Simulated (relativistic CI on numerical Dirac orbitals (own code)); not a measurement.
# Pm³⁺: one ion under different settings

Aim: see what numerical and physical settings do to the SCF, the total energy and the lowest levels of Pm³⁺.

The numbers are computed with relativistic CI on numerical Dirac orbitals (own code) version 3 (Dirac-Coulomb-Breit CI, KLI orbitals optimised for each configuration, model QED (radiative potential, 1s self-energy scaled to tabulated hydrogen-like ionisation energies), numerical settings as typed), except any that are marked as measured or tabulated.

## Step 1: The atom as given

- ion: Pm³⁺ (Pm IV)
- nuclear charge: 61
- electrons: 58
- isotope: A = 145

## Step 2: Usual settings

The run's settings:

```ini
atom Pm  Z=61  charge=3  electrons=58
nucleus A=145  rms_radius_fm=4.9620
hamiltonian dirac-coulomb  breit=on  qed=on  c_scale=1
orbitals kli  potential=per-configuration
slater_scale 1
correlation none
mixing on
grid step=0.0125 r_max=64.9
scf mixing=0.4 start=green max_iterations=150 tolerance=2e-08 node_fill=0.05
configurations
  [Xe] 4f4
  [Xe] 4f3 6s
  [Xe] 4f2 6s2
  [Xe] 4f2 6s 6p
  [Xe] 4f2 6p2
end
```

Run with:

```
python run_levels.py task.json out
```

The settings of every run stand in task.json; they run in order.

From the run's result record (rounded, not every field):

```text
{
  "status": "converged",
  "levels [i, E_cm, J2, conf, term, w_term, w_jj]": [
    [0, 0, 8, "4f4", "5I", 0.9805, 0.3991],
    [1, 1436.1684, 10, "4f4", "5I", 0.989, 0.6076],
    [2, 3028.6399, 12, "4f4", "5I", 0.9913, 0.7221],
    [3, 4733.4648, 14, "4f4", "5I", 0.9855, 0.5051],
    [4, 6515.6889, 16, "4f4", "5I", 0.9706, 0.4588],
    [5, 15851.992, 2, "4f4", "5F", 0.9586, 0.675],
    [6, 16336.268, 4, "4f4", "5F", 0.9508, 0.5647],
    [7, 17171.728, 6, "4f4", "5F", 0.9631, 0.4623],
    [8, 17910.804, 4, "4f4", "5S", 0.9514, 0.4828],
    [9, 18143.878, 8, "4f4", "5F", 0.9326, 0.4947],
    [10, 18797.334, 12, "4f4", "3K", 0.9867, 0.4945],
    [11, 19443.423, 10, "4f4", "5F", 0.9384, 0.4291],
    [12, 20188.27, 14, "4f4", "3K", 0.8805, 0.4459],
    [13, 21811.489, 16, "4f4", "3K", 0.7973, 0.3919],
    "... 16 more rows left out ..."
  ],
  "total_energy [Ha]": -10006.352698,
  "n_levels_all": 511,
  "overlap": 1.44696e-11,
  "scf_iterations": [13, 12, 13, 11, 13],
  "orbital_energies [Ha]": {"1s": -1652.74, "2s": -269.865, "2p1/2": -255.547, "2p3/2": -235.017, "3s": -60.1154, "3p1/2": -54.002, "3p3/2": -49.8622, "3d3/2": -39.2746, "3d5/2": -38.3788, "4s": -13.1357, "4p1/2": -10.8063, "4p3/2": -9.90845, "4d3/2": -6.07743, "4d5/2": -5.91728, "5s": -2.87198, "5p1/2": -2.22588, "5p3/2": -2.09382, "4f5/2": -1.5121, "4f7/2": -1.4927},
  "configurations [conf, odd, states, E_av_Ha, breit_Ha, qed_Ha]": [
    ["4f4", 0, 1001, -10020.81226, 8.789, 5.875],
    ["4f3 6s", 1, 728, -10020.39976, 8.794, 5.876],
    ["4f2 6s2", 0, 91, -10019.63076, 8.8, 5.878],
    ["4f2 6s 6p", 1, 1092, -10019.45842, 8.8, 5.877],
    ["4f2 6p2", 0, 1365, -10019.23285, 8.8, 5.877]
  ],
  "scf_steps of the first configuration [iteration, E_Ha, residual, outer_eigenvalue_Ha]": [
    [1, -9998.486252, 2.23, -3.113],
    [2, -10018.63843, 0.783, -2.255],
    [3, -10020.60123, 0.223, -2.073],
    [4, -10020.75549, 0.14, -2.084],
    [5, -10020.81287, 0.012, -2.082],
    [6, -10020.81356, 0.00722, -2.09],
    [7, -10020.81225, 0.00079, -2.093],
    [8, -10020.81247, 0.000915, -2.093],
    [9, -10020.81227, 4.65e-05, -2.094],
    [10, -10020.81226, 1.68e-06, -2.094],
    [11, -10020.81226, 6.52e-07, -2.094],
    [12, -10020.81226, 6.13e-08, -2.094],
    [13, -10020.81226, 1.7e-08, -2.094]
  ]
}
```

Wall time 0.56 s (1 thread, shared host).

## Step 3: Tolerance 0.0001

Changes to the settings of step 2:

```diff
@@ -8,3 +8,3 @@
 grid step=0.0125 r_max=64.9
-scf mixing=0.4 start=green max_iterations=150 tolerance=2e-08 node_fill=0.05
+scf mixing=0.4 start=green max_iterations=150 tolerance=0.0001 node_fill=0.05
 configurations
```

From the record:

```text
{
  "status": "converged",
  "levels [i, E_cm, J2, conf, term, w_term]": [
    [0, 0, 8, "4f4", "5I", 0.9806],
    [1, 1436.0685, 10, "4f4", "5I", 0.989],
    [2, 3028.4394, 12, "4f4", "5I", 0.9913],
    [3, 4733.1678, 14, "4f4", "5I", 0.9855],
    [4, 6515.3026, 16, "4f4", "5I", 0.9706],
    [5, 15852.27, 2, "4f4", "5F", 0.9586],
    [6, 16336.529, 4, "4f4", "5F", 0.9508],
    [7, 17171.93, 6, "4f4", "5F", 0.9631],
    "... 22 more rows left out ..."
  ],
  "total_energy [Ha]": -10006.352705,
  "n_levels_all": 511,
  "overlap": 1.44712e-11,
  "scf_iterations": [9, 9, 8, 8, 8],
  "orbital_energies [Ha]": {"1s": -1652.74, "2s": -269.865, "2p1/2": -255.547, "2p3/2": -235.017, "3s": -60.1155, "3p1/2": -54.0021, "3p3/2": -49.8622, "3d3/2": -39.2746, "3d5/2": -38.3789, "4s": -13.1357, "4p1/2": -10.8064, "4p3/2": -9.90848, "4d3/2": -6.07747, "4d5/2": -5.91732, "5s": -2.87197, "5p1/2": -2.22586, "5p3/2": -2.0938, "4f5/2": -1.51212, "4f7/2": -1.49272},
  "configurations [conf, odd, states, E_av_Ha, breit_Ha, qed_Ha]": [
    ["4f4", 0, 1001, -10020.81227, 8.789, 5.875],
    ["4f3 6s", 1, 728, -10020.39976, 8.794, 5.876],
    ["4f2 6s2", 0, 91, -10019.63075, 8.8, 5.878],
    ["4f2 6s 6p", 1, 1092, -10019.45841, 8.8, 5.877],
    ["4f2 6p2", 0, 1365, -10019.23285, 8.8, 5.877]
  ],
  "scf_steps of the first configuration [iteration, E_Ha, residual, outer_eigenvalue_Ha]": [
    [1, -9998.486252, 2.23, -3.113],
    [2, -10018.63843, 0.783, -2.255],
    [3, -10020.60123, 0.223, -2.073],
    [4, -10020.75549, 0.14, -2.084],
    [5, -10020.81287, 0.012, -2.082],
    [6, -10020.81356, 0.00722, -2.09],
    [7, -10020.81225, 0.00079, -2.093],
    [8, -10020.81247, 0.000915, -2.093],
    [9, -10020.81227, 4.65e-05, -2.094]
  ]
}
```

Wall time 0.5 s (1 thread, shared host).

## Step 4: QED terms off, end of the grid 97.35, tolerance 0.0001

The run's settings:

```ini
atom Pm  Z=61  charge=3  electrons=58
nucleus A=145  rms_radius_fm=4.9620
hamiltonian dirac-coulomb  breit=on  qed=off  c_scale=1
orbitals kli  potential=per-configuration
slater_scale 1
correlation none
mixing on
grid step=0.0125 r_max=97.35
scf mixing=0.4 start=green max_iterations=150 tolerance=0.0001 node_fill=0.05
configurations
  [Xe] 4f4
  [Xe] 4f3 6s
  [Xe] 4f2 6s2
  [Xe] 4f2 6s 6p
  [Xe] 4f2 6p2
end
```

From the record:

```text
{
  "status": "converged",
  "levels [i, E_cm, J2, conf, term, w_term]": [
    [0, 0, 8, "4f4", "5I", 0.9807],
    [1, 1427.9234, 10, "4f4", "5I", 0.9891],
    [2, 3011.9248, 12, "4f4", "5I", 0.9914],
    [3, 4708.4356, 14, "4f4", "5I", 0.9856],
    [4, 6482.7237, 16, "4f4", "5I", 0.9709],
    [5, 15845.458, 2, "4f4", "5F", 0.959],
    [6, 16328.072, 4, "4f4", "5F", 0.9514],
    [7, 17158.749, 6, "4f4", "5F", 0.9635],
    "... 22 more rows left out ..."
  ],
  "total_energy [Ha]": -10012.227855,
  "n_levels_all": 511,
  "overlap": 1.447e-11,
  "scf_iterations": [9, 9, 8, 8, 8],
  "orbital_energies [Ha]": {"1s": -1652.74, "2s": -269.865, "2p1/2": -255.547, "2p3/2": -235.017, "3s": -60.1155, "3p1/2": -54.0021, "3p3/2": -49.8622, "3d3/2": -39.2746, "3d5/2": -38.3789, "4s": -13.1357, "4p1/2": -10.8064, "4p3/2": -9.90848, "4d3/2": -6.07747, "4d5/2": -5.91732, "5s": -2.87197, "5p1/2": -2.22586, "5p3/2": -2.0938, "4f5/2": -1.51212, "4f7/2": -1.49272},
  "configurations [conf, odd, states, E_av_Ha, breit_Ha, qed_Ha]": [
    ["4f4", 0, 1001, -10020.81227, 8.789, 0],
    ["4f3 6s", 1, 728, -10020.39976, 8.794, 0],
    ["4f2 6s2", 0, 91, -10019.63075, 8.8, 0],
    ["4f2 6s 6p", 1, 1092, -10019.45841, 8.8, 0],
    ["4f2 6p2", 0, 1365, -10019.23285, 8.8, 0]
  ],
  "scf_steps of the first configuration [iteration, E_Ha, residual, outer_eigenvalue_Ha]": [
    [1, -9998.486252, 2.23, -3.113],
    [2, -10018.63843, 0.783, -2.255],
    [3, -10020.60123, 0.223, -2.073],
    [4, -10020.75549, 0.14, -2.084],
    [5, -10020.81287, 0.012, -2.082],
    [6, -10020.81356, 0.00722, -2.09],
    [7, -10020.81225, 0.00079, -2.093],
    [8, -10020.81247, 0.000915, -2.093],
    [9, -10020.81227, 4.65e-05, -2.094]
  ]
}
```

It took 0.46 s on 1 thread, shared host.

## Step 5: Grid step 0.04, node fill 0.2

The run's settings:

```ini
atom Pm  Z=61  charge=3  electrons=58
nucleus A=145  rms_radius_fm=4.9620
hamiltonian dirac-coulomb  breit=on  qed=on  c_scale=1
orbitals kli  potential=per-configuration
slater_scale 1
correlation none
mixing on
grid step=0.04 r_max=64.9
scf mixing=0.4 start=green max_iterations=150 tolerance=2e-08 node_fill=0.2
configurations
  [Xe] 4f4
  [Xe] 4f3 6s
  [Xe] 4f2 6s2
  [Xe] 4f2 6s 6p
  [Xe] 4f2 6p2
end
```

From the record:

```text
{
  "status": "converged",
  "levels [i, E_cm, J2, conf, term, w_term]": [
    [0, 0, 8, "4f4", "5I", 0.9779],
    [1, 1527.8801, 10, "4f4", "5I", 0.9875],
    [2, 3212.4104, 12, "4f4", "5I", 0.9901],
    [3, 5005.0253, 14, "4f4", "5I", 0.9832],
    [4, 6868.3356, 16, "4f4", "5I", 0.9661],
    [5, 15696.274, 2, "4f4", "5F", 0.9537],
    [6, 16194.627, 4, "4f4", "5F", 0.9427],
    [7, 17084.146, 6, "4f4", "5F", 0.9577],
    "... 22 more rows left out ..."
  ],
  "total_energy [Ha]": -10006.345129,
  "n_levels_all": 511,
  "overlap": 4.31321e-08,
  "scf_iterations": [14, 13, 13, 11, 11],
  "orbital_energies [Ha]": {"1s": -1651.48, "2s": -269.272, "2p1/2": -254.887, "2p3/2": -234.393, "3s": -59.851, "3p1/2": -53.7233, "3p3/2": -49.596, "3d3/2": -38.9897, "3d5/2": -38.099, "4s": -13.0615, "4p1/2": -10.7301, "4p3/2": -9.83683, "4d3/2": -6.00665, "4d5/2": -5.84799, "5s": -2.83921, "5p1/2": -2.19574, "5p3/2": -2.0655, "4f5/2": -1.46048, "4f7/2": -1.44171},
  "configurations [conf, odd, states, E_av_Ha, breit_Ha, qed_Ha]": [
    ["4f4", 0, 1001, -10020.78987, 8.775, 5.873],
    ["4f3 6s", 1, 728, -10020.37889, 8.779, 5.874],
    ["4f2 6s2", 0, 91, -10019.61166, 8.784, 5.876],
    ["4f2 6s 6p", 1, 1092, -10019.43949, 8.785, 5.875],
    ["4f2 6p2", 0, 1365, -10019.21428, 8.785, 5.875]
  ],
  "scf_steps of the first configuration [iteration, E_Ha, residual, outer_eigenvalue_Ha]": [
    [1, -9998.485578, 2.29, -3.113],
    [2, -10018.86063, 0.804, -2.241],
    [3, -10020.57854, 0.224, -2.05],
    [4, -10020.75392, 0.145, -2.06],
    [5, -10020.78942, 0.0131, -2.054],
    [6, -10020.79429, 0.00814, -2.062],
    [7, -10020.78994, 0.000895, -2.065],
    [8, -10020.79037, 0.00072, -2.065],
    [9, -10020.78989, 5.2e-05, -2.065],
    [10, -10020.78987, 1.45e-06, -2.065],
    [11, -10020.78987, 7.38e-07, -2.066],
    [12, -10020.78987, 7.12e-08, -2.066],
    [13, -10020.78987, 2.68e-08, -2.066],
    [14, -10020.78987, 9.74e-10, -2.066]
  ]
}
```

It took 0.25 s on 1 thread, shared host.

## Step 6: Slater scale 1.2, speed-of-light factor 10, potential mixing 0.7

The run's settings:

```ini
atom Pm  Z=61  charge=3  electrons=58
nucleus A=145  rms_radius_fm=4.9620
hamiltonian dirac-coulomb  breit=on  qed=on  c_scale=10
orbitals kli  potential=per-configuration
slater_scale 1.2
correlation none
mixing on
grid step=0.0125 r_max=64.9
scf mixing=0.7 start=green max_iterations=150 tolerance=2e-08 node_fill=0.05
configurations
  [Xe] 4f4
  [Xe] 4f3 6s
  [Xe] 4f2 6s2
  [Xe] 4f2 6s 6p
  [Xe] 4f2 6p2
end
```

From the record:

```text
{
  "status": "converged",
  "levels [i, E_cm, J2, conf, term, w_term]": [
    [0, 0, 8, "4f4", "5I", 1],
    [1, 14.87468, 10, "4f4", "5I", 1],
    [2, 32.667454, 12, "4f4", "5I", 1],
    [3, 53.347678, 14, "4f4", "5I", 1],
    [4, 76.879933, 16, "4f4", "5I", 1],
    [5, 18218.755, 2, "4f4", "5F", 1],
    [6, 18224.732, 4, "4f4", "5F", 1],
    [7, 18233.714, 6, "4f4", "5F", 1],
    "... 22 more rows left out ..."
  ],
  "total_energy [Ha]": -9653.5500045,
  "n_levels_all": 511,
  "overlap": 2.17212e-11,
  "scf_iterations": [13, 11, 9, 11, 10],
  "orbital_energies [Ha]": {"1s": -1565.62, "2s": -247.726, "2p1/2": -235.043, "2p3/2": -234.862, "3s": -55.1185, "3p1/2": -49.5771, "3p3/2": -49.5409, "3d3/2": -39.2397, "3d5/2": -39.2307, "4s": -12.015, "4p1/2": -9.89133, "4p3/2": -9.88353, "4d3/2": -6.12923, "4d5/2": -6.12763, "5s": -2.71148, "5p1/2": -2.12687, "5p3/2": -2.12573, "4f5/2": -1.66323, "4f7/2": -1.66301},
  "configurations [conf, odd, states, E_av_Ha, breit_Ha, qed_Ha]": [
    ["4f4", 0, 1001, -9656.630242, 0.08321, 3.234],
    ["4f3 6s", 1, 728, -9656.023008, 0.08326, 3.235],
    ["4f2 6s2", 0, 91, -9655.025811, 0.08332, 3.236],
    ["4f2 6s 6p", 1, 1092, -9654.88418, 0.08332, 3.236],
    ["4f2 6p2", 0, 1365, -9654.690338, 0.08332, 3.235]
  ],
  "scf_steps of the first configuration [iteration, E_Ha, residual, outer_eigenvalue_Ha]": [
    [1, -9641.109908, 1.91, -3.004],
    [2, -9652.793131, 0.852, -1.813],
    [3, -9656.521354, 0.186, -2.131],
    [4, -9656.578439, 0.131, -2.121],
    [5, -9656.631928, 0.0138, -2.113],
    [6, -9656.630287, 0.00101, -2.123],
    [7, -9656.630131, 0.00103, -2.125],
    [8, -9656.630212, 0.000209, -2.126],
    [9, -9656.630239, 2.66e-05, -2.126],
    [10, -9656.630244, 2.06e-05, -2.126],
    [11, -9656.630242, 2.3e-07, -2.126],
    [12, -9656.630242, 1.59e-07, -2.126],
    [13, -9656.630242, 7.94e-10, -2.126]
  ]
}
```

Run time: 0.54 s. Hardware: 1 thread, shared host.

A changed speed of light describes a fictitious ion. The QED potentials keep the true α.

## Step 7: Node fill 5

The run's settings:

```ini
atom Pm  Z=61  charge=3  electrons=58
nucleus A=145  rms_radius_fm=4.9620
hamiltonian dirac-coulomb  breit=on  qed=on  c_scale=1
orbitals kli  potential=per-configuration
slater_scale 1
correlation none
mixing on
grid step=0.0125 r_max=64.9
scf mixing=0.4 start=green max_iterations=93 tolerance=2e-08 node_fill=5
configurations
  [Xe] 4f4
  [Xe] 4f3 6s
  [Xe] 4f2 6s2
  [Xe] 4f2 6s 6p
  [Xe] 4f2 6p2
end
```

From the record:

```text
{
  "status": "converged",
  "levels [i, E_cm, J2, conf, term, w_term]": [
    [0, 0, 8, "4f4", "5I", 0.951],
    [1, 2251.3618, 10, "4f4", "5I", 0.9735],
    [2, 4614.5557, 12, "4f4", "5I", 0.9767],
    [3, 7004.0368, 14, "4f4", "5I", 0.9561],
    [4, 9374.1195, 16, "4f4", "5I", 0.9141],
    [5, 14714.435, 2, "4f4", "5F", 0.9108],
    [6, 15173.893, 4, "4f4", "5F", 0.8446],
    [7, 16547.205, 6, "4f4", "5F", 0.9002],
    "... 22 more rows left out ..."
  ],
  "total_energy [Ha]": -10005.584047,
  "n_levels_all": 511,
  "overlap": 5.97425e-12,
  "scf_iterations": [13, 13, 13, 13, 13],
  "orbital_energies [Ha]": {"1s": -1644.0, "2s": -266.003, "2p1/2": -251.115, "2p3/2": -230.864, "3s": -58.4907, "3p1/2": -52.2643, "3p3/2": -48.2294, "3d3/2": -37.5542, "3d5/2": -36.6939, "4s": -12.5949, "4p1/2": -10.2666, "4p3/2": -9.39916, "4d3/2": -5.61664, "4d5/2": -5.46569, "5s": -2.6872, "5p1/2": -2.06419, "5p3/2": -1.94358, "4f5/2": -1.22448, "4f7/2": -1.209},
  "configurations [conf, odd, states, E_av_Ha, breit_Ha, qed_Ha]": [
    ["4f4", 0, 1001, -10019.92223, 8.674, 5.856],
    ["4f3 6s", 1, 728, -10019.52889, 8.678, 5.857],
    ["4f2 6s2", 0, 91, -10018.77436, 8.682, 5.858],
    ["4f2 6s 6p", 1, 1092, -10018.60038, 8.682, 5.857],
    ["4f2 6p2", 0, 1365, -10018.37648, 8.682, 5.857]
  ],
  "scf_steps of the first configuration [iteration, E_Ha, residual, outer_eigenvalue_Ha]": [
    [1, -9998.486252, 2.68, -3.113],
    [2, -10019.94393, 0.914, -2.116],
    [3, -10019.63383, 0.263, -1.926],
    [4, -10020.18583, 0.163, -1.949],
    [5, -10019.94153, 0.0181, -1.932],
    [6, -10019.96467, 0.0143, -1.939],
    [7, -10019.92734, 0.00144, -1.942],
    [8, -10019.9219, 0.000393, -1.943],
    [9, -10019.92255, 0.000107, -1.944],
    [10, -10019.92222, 3.09e-06, -1.944],
    [11, -10019.92223, 2.65e-06, -1.944],
    [12, -10019.92223, 1.49e-07, -1.944],
    [13, -10019.92223, 1.71e-08, -1.944]
  ]
}
```

Run time: 0.58 s. Hardware: 1 thread, shared host.

This setting is unsound; the numbers are not properties of the ion.

## Step 8: Comparison

| setting | total energy less usual (Ha) | largest shift of a level among the lowest eight of both runs, same label and place (cm⁻¹) | SCF iterations | time | lowest level | kind of change |
| --- | --- | --- | --- | --- | --- | --- |
| usual | 0 | 0 | 62 | 0.56 s | 4f4 5I4 | - |
| tolerance 0.0001 | -7.59e-06 | 0.386 | 42 | 0.5 s | 4f4 5I4 | numerical |
| QED terms off, end of the grid 97.35, tolerance 0.0001 | -5.88 | 33.0 | 42 | 0.46 s | 4f4 5I4 | model term |
| grid step 0.04, node fill 0.2 | 0.00757 | 353 | 62 | 0.25 s | 4f4 5I4 | numerical |
| Slater scale 1.2, speed-of-light factor 10, potential mixing 0.7 | 353 | 6440 | 54 | 0.54 s | 4f4 5I4 | unphysical constant |
| node fill 5 | 0.769 | 2860 | 65 | 0.58 s | 4f4 5I4 | unsound |

## Step 9: Outcome

| quantity | value |
| --- | --- |
| lowest level, usual settings | 4f4 5I4 |
| total energy | -10006.3527 Ha |
| first excitation | 1436.2 cm⁻¹ |

What this shows: Among the runs whose levels can be followed, they move most under «Slater scale 1.2, speed-of-light factor 10, potential mixing 0.7» (unphysical constant), by up to 6440 cm⁻¹. No visible change in the result comes from «tolerance 0.0001». Only the listed configurations are in the model. In a near-neutral ion this small CI can misplace whole configurations by 10,000 cm⁻¹ or more, above all where the count of f electrons changes.
